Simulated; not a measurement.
# BiIr (zincblende type): how the settings move a single-point run

Aim: see which settings change the result for BiIr (zincblende type), by how much, and at what cost.

Computed with an electronic-structure code (reference: DFT, PBEsol, PAW with the program's default frozen-core files, scalar-relativistic, unless a step's input says otherwise).

1 further run of the same task is left out (for a known fault of the program). Runs told in other sessions of the task aren't counted.

### Step 1. The starting structure

Symmetry: F-43m, No. 216, cubic system. Conventional cell: a = 5.706 Å, b = 5.706 Å, c = 5.706 Å, α = 90.00°, β = 90.00°, γ = 90.00°. Ir (site symmetry -43m) is surrounded by 4 Bi at 2.47 Å. Around Bi (site symmetry -43m) lie 4 Ir at 2.47 Å.

Coordinates:

```cif
data_structure
_symmetry_space_group_name_H-M 'P 1'
_symmetry_Int_Tables_number 1
_cell_length_a 4.0350
_cell_length_b 4.0350
_cell_length_c 4.0350
_cell_angle_alpha 60.000
_cell_angle_beta 60.000
_cell_angle_gamma 60.000
_cell_volume 46.45
loop_
_atom_site_label
_atom_site_type_symbol
_atom_site_fract_x
_atom_site_fract_y
_atom_site_fract_z
_atom_site_occupancy
Ir1 Ir 0.00000 0.00000 0.00000 1
Bi1 Bi 0.25000 0.25000 0.25000 1
```

### Step 2. The reference run

File input.yaml:

```yaml
crystal:
  lattice:
    - [0.0, 2.8532032803, 2.8532032803]
    - [2.8532032803, 0.0, 2.8532032803]
    - [2.8532032803, 2.8532032803, 0.0]
  atoms:
    - { symbol: Ir, position: [0.0, 0.0, 0.0] }
    - { symbol: Bi, position: [0.25, 0.25, 0.25] }
kpoints:
  mp_grid: { grid: [12, 12, 12] }
scf:
  occupations: { method: fermi_dirac, width: 0.1 }
hamiltonian:
  xc: pbesol
  pseudopotentials: { kind: paw }
output:
  forces: true
  stress: true
  eigenvalues: true
  populations: true
```

Started as:

```
$ dft run input.yaml --threads 1 --pin off --max-ram 2048MiB --backend cpu --events-out ev --progress --plain --runs-dir out
```

The main lines of its log:

```text
[...]
Basis set: ecut = 420 eV, 893 PW (Γ), exchange–correlation on 54×54×54 points (8 copies of the dense FFT grid, shifted against one another)
[...]
k-points: 72 of 1728 (time reversal used)
[...]
SCF iter   1: F=—  HF=-24038.882315 eV  |F-HF|=—  |Δ(HF+E_count)|=         —  Δρ=2.58e-3  dr2=2.95e-3  ethr=1.77e-3  ⟨swp⟩=5.8  Hψ=6364  notcnv=0
preconditioner: auto → Kerker (q_TF=auto, 2.564 Å⁻¹)  [metal: Δε(μ)=0.040 eV  Ē_g=16.499 eV  σ=0.100 eV  W_gap=0.10  n_scr=14 (ndim 8)  ℏωp=26.7 eV  f_vac=0.007  D(μ)=1.12/eV (n_scr^D=8)]
SCF iter   2: F=—  HF=-24038.883142 eV  |F-HF|=—  |Δ(HF+E_count)|=   8.28e-4  Δρ=1.39e-3  dr2=7.03e-4  ethr=9.21e-6  ⟨swp⟩=3.0  Hψ=3509  notcnv=0
[...]
SCF iter   5: F=—  HF=-24038.882904 eV  |F-HF|=—  |Δ(HF+E_count)|=   8.26e-6  Δρ=3.68e-5  dr2=7.50e-7  ethr=3.90e-8  ⟨swp⟩=2.0  Hψ=1848  notcnv=0
SCF iter   6: F=-24038.882904 eV  HF=-24038.882904 eV  |F-HF|=2.03e-9  |Δ(HF+E_count)|=   2.10e-7  Δρ=1.03e-5  dr2=3.98e-8  ethr=3.13e-10  ⟨swp⟩=6.3  Hψ=6775  notcnv=0
[...]
SCF converged after 6 iterations
Free energy (F): -24038.882904 eV
[...]
E sigma→0 (E₀):  -24038.865133 eV
[...]
Fermi energy:    14.806736 eV
[...]
  P = ⅓ Tr σ = 26.2629 GPa (262.629 kbar)
[...]
```

It took 6.9 s on 1 thread of Arm Neoverse V2, shared host; peak memory 0.36 GiB.

### Step 3. Changing settings: occupations.method tetrahedron, xc revpbe, width left out

Changes to input.yaml since step 2:

```diff
@@ -11,5 +11,5 @@
 scf:
-  occupations: { method: fermi_dirac, width: 0.1 }
+  occupations: { method: tetrahedron }
 hamiltonian:
-  xc: pbesol
+  xc: revpbe
   pseudopotentials: { kind: paw }
@@ -20 +20,5 @@
   populations: true
+  write_density: true
+  write_potential: true
+  elf: true
+  volumetric_format: npy
```

Started as:

```
$ dft run input.yaml --threads 1 --pin off --max-ram 2048MiB --backend cpu --events-out ev --progress --plain --runs-dir out
```

Output, cut to the lines that bear on the results:

```text
Warning: output.forces, output.stress, relax.cell or npt_langevin: where a Kohn–Sham band that disperses or a degenerate level is filled in part under the method tetrahedron, the forces or the stress that this run publishes need not agree with its energy (scf.occupations.method in the [...]
Pseudopotentials: kind: paw
Pseudopotential: Ir, paw, valence charge 17, recommended cutoff 420 eV (normal)
Pseudopotential: Bi, paw, valence charge 15, recommended cutoff 420 eV (normal)
Functional definition: revPBE
[...]
Crystal: 2 atoms, lattice volume = 46.455 Å³
Basis set: ecut = 420 eV, 893 PW (Γ), exchange–correlation on 54×54×54 points (8 copies of the dense FFT grid, shifted against one another)
Bands: 20, of which v1, the nominal top of the filled ones, is band 16 counted from 1 (15 counted from 0)
Symmetry: 24 space group operations
Space group: F-43m (ITA 216), of the structure as read, at distance tolerance 3.6e-5 Å
k-points: 72 of 1728 (time reversal used)
[...]
SCF iter   1: F=—  HF=-24350.258761 eV  |F-HF|=—  |Δ(HF+E_count)|=         —  Δρ=4.59e-3  dr2=1.36e-2  ethr=1.77e-3  ⟨swp⟩=6.4  Hψ=6635  notcnv=0
[...]
SCF iter   7: F=-24350.256285 eV  HF=-24350.256285 eV  |F-HF|=2.05e-8  |Δ(HF+E_count)|=   8.84e-7  Δρ=5.35e-6  dr2=1.78e-8  ethr=3.13e-10  ⟨swp⟩=10.9  Hψ=10844  notcnv=0
[...]
SCF converged after 7 iterations
Stability not checked: this state was not tested for a lower state beside it, because cold or Methfessel-Paxton smearing, or corrected tetrahedra, fill the levels in a way that the test cannot read (fill_not_monotonic; see scf.lower_state_search)
Free energy (F): -24350.256285 eV
[...]
E sigma→0 (E₀):  -24350.256285 eV
Entropy (-TS):   0.000002 eV (0.001 meV/atom)
Fermi energy:    15.117386 eV
[...]
--- Forces (eV/Å), atoms counted from 1 ---
  atom   1  Ir    -0.00000000     0.00000000     0.00000000
  atom   2  Bi    -0.00000000     0.00000000    -0.00000000
[...]
--- Stress (GPa, compression-positive) ---
       33.531598       0.000000       0.000000
        0.000000      33.531598      -0.000000
        0.000000      -0.000000      33.531598
  P = ⅓ Tr σ = 33.5316 GPa (335.316 kbar)
--- Band table (eV; the first three rows and the last of 72) ---
  k-point 0: bands = ["-76.3360", "-33.4075", "-33.4075", "-33.4075", "-7.8379", "-7.8379", "-7.8379", "-7.7741", "-7.7741", "1.8658", "10.7712", "10.7712", "10.7712", "13.0124", "13.0124", "18.5720", "21.4538", "21.4538", "21.4538", "22.6378"]
[...]
--- Löwdin populations: 2 sites ---
  site symbol       q [e]
     0     Ir     17.0577
     1     Bi     14.7429
  spilling = 0.006229 (of n_electrons = 32.000000)
```

Wall time 6.8 s (1 thread of Arm Neoverse V2, shared host); peak memory 0.36 GiB.

A change of functional puts the total energy on another scale; the pressure goes from 26.3 to 33.5 GPa. The smearing changed too.

### Step 4. Variant: mixing.algorithm broyden, mixing.beta 0.7, xc_grid 2

Changes to input.yaml since step 2:

```diff
@@ -12,2 +12,3 @@
   occupations: { method: fermi_dirac, width: 0.1 }
+  mixing: { algorithm: broyden, beta: 0.7 }
 hamiltonian:
@@ -20 +21,3 @@
   populations: true
+basis:
+  xc_grid: 2
```

Started as:

```
$ dft run input.yaml --threads 1 --pin off --max-ram 2048MiB --backend cpu --events-out ev --progress --plain --runs-dir out
```

Output, cut to the lines that bear on the results:

```text
[...]
[... 3 set-up lines as earlier in the session ...]
Functional definition: PBEsol
[...]
Crystal: 2 atoms, lattice volume = 46.455 Å³
Basis set: ecut = 420 eV, 893 PW (Γ), exchange–correlation on 54×54×54 points (8 copies of the dense FFT grid, shifted against one another)
Bands: 20, of which v1, the nominal top of the filled ones, is band 16 counted from 1 (15 counted from 0)
[... 2 set-up lines as earlier in the session ...]
k-points: 72 of 1728 (time reversal used)
[...]
SCF iter   1: F=—  HF=-24038.882316 eV  |F-HF|=—  |Δ(HF+E_count)|=         —  Δρ=2.58e-3  dr2=2.95e-3  ethr=1.77e-3  ⟨swp⟩=5.8  Hψ=6364  notcnv=0
[...]
Free energy (F): -24038.882904 eV
[...]
E sigma→0 (E₀):  -24038.865133 eV
Entropy (-TS):   -0.035542 eV (-17.771 meV/atom)
Fermi energy:    14.806755 eV
[...]
--- Forces (eV/Å), atoms counted from 1 ---
  atom   1  Ir    -0.00000000     0.00000000     0.00000000
  atom   2  Bi    -0.00000000     0.00000000     0.00000000
[...]
--- Stress (GPa, compression-positive) ---
       26.262776      -0.000000       0.000000
       -0.000000      26.262776      -0.000000
        0.000000      -0.000000      26.262776
  P = ⅓ Tr σ = 26.2628 GPa (262.628 kbar)
--- Band table (eV; the first three rows and the last of 72) ---
  k-point 0: bands = ["-76.6619", "-33.6798", "-33.6798", "-33.6798", "-7.9853", "-7.9853", "-7.9853", "-7.9175", "-7.9175", "1.5565", "10.4975", "10.4975", "10.4975", "12.7667", "12.7667", "18.2114", "21.1676", "21.1676", "21.1676", "22.3538"]
[...]
--- Löwdin populations: 2 sites ---
  site symbol       q [e]
     0     Ir     17.0411
     1     Bi     14.7574
  spilling = 0.006294 (of n_electrons = 32.000000)
```

It took 6.9 s on 1 thread of Arm Neoverse V2, shared host; peak memory 0.36 GiB.

Same state: the changed mixing leaves the energy within 0.5 meV/atom. Cost: 7 SCF cycles against 6.

### Step 5. Side by side

```
                                                         run     ending   energy change  pressure (GPa)  gap (eV)  force (eV/Å)  cycles   time
                                                   reference  converged               0            26.3      0.00          0.00       6  6.9 s
1: occupations.method tetrahedron, xc revpbe, width left out  converged  not comparable            33.5      0.00          0.00       7  6.8 s
     2: mixing.algorithm broyden, mixing.beta 0.7, xc_grid 2  converged    0.0 meV/atom            26.3      0.00          0.00       7  6.9 s
```

Times don't compare one to one where runs were asked for different outputs or read a saved state (see the inputs); cycles may leave out searches for a lower state.

Residual by cycle in the longest SCF loop of each run; runs are numbered as in the table. The quantity is the density residual dr2, in eV.

```
cycle  reference    run 1    run 2
    1    0.00295   0.0136  0.00295
    2     7.0e-4  0.00276   6.2e-4
    3     1.8e-4   6.5e-4   2.0e-4
    4     1.3e-5   7.0e-5   1.2e-5
    5     7.5e-7   4.3e-6   1.5e-6
    6     4.0e-8   3.3e-7   1.4e-7
    7          -   1.8e-8   3.7e-9
```

What this shows: «mixing.algorithm broyden, mixing.beta 0.7, xc_grid 2» leaves the energy as it was. The pressure spans 26.3 to 33.5 GPa over the reference and the converged variants. The structure is not at rest: the sound run finds 26 GPa, so these are no properties of the relaxed crystal. 
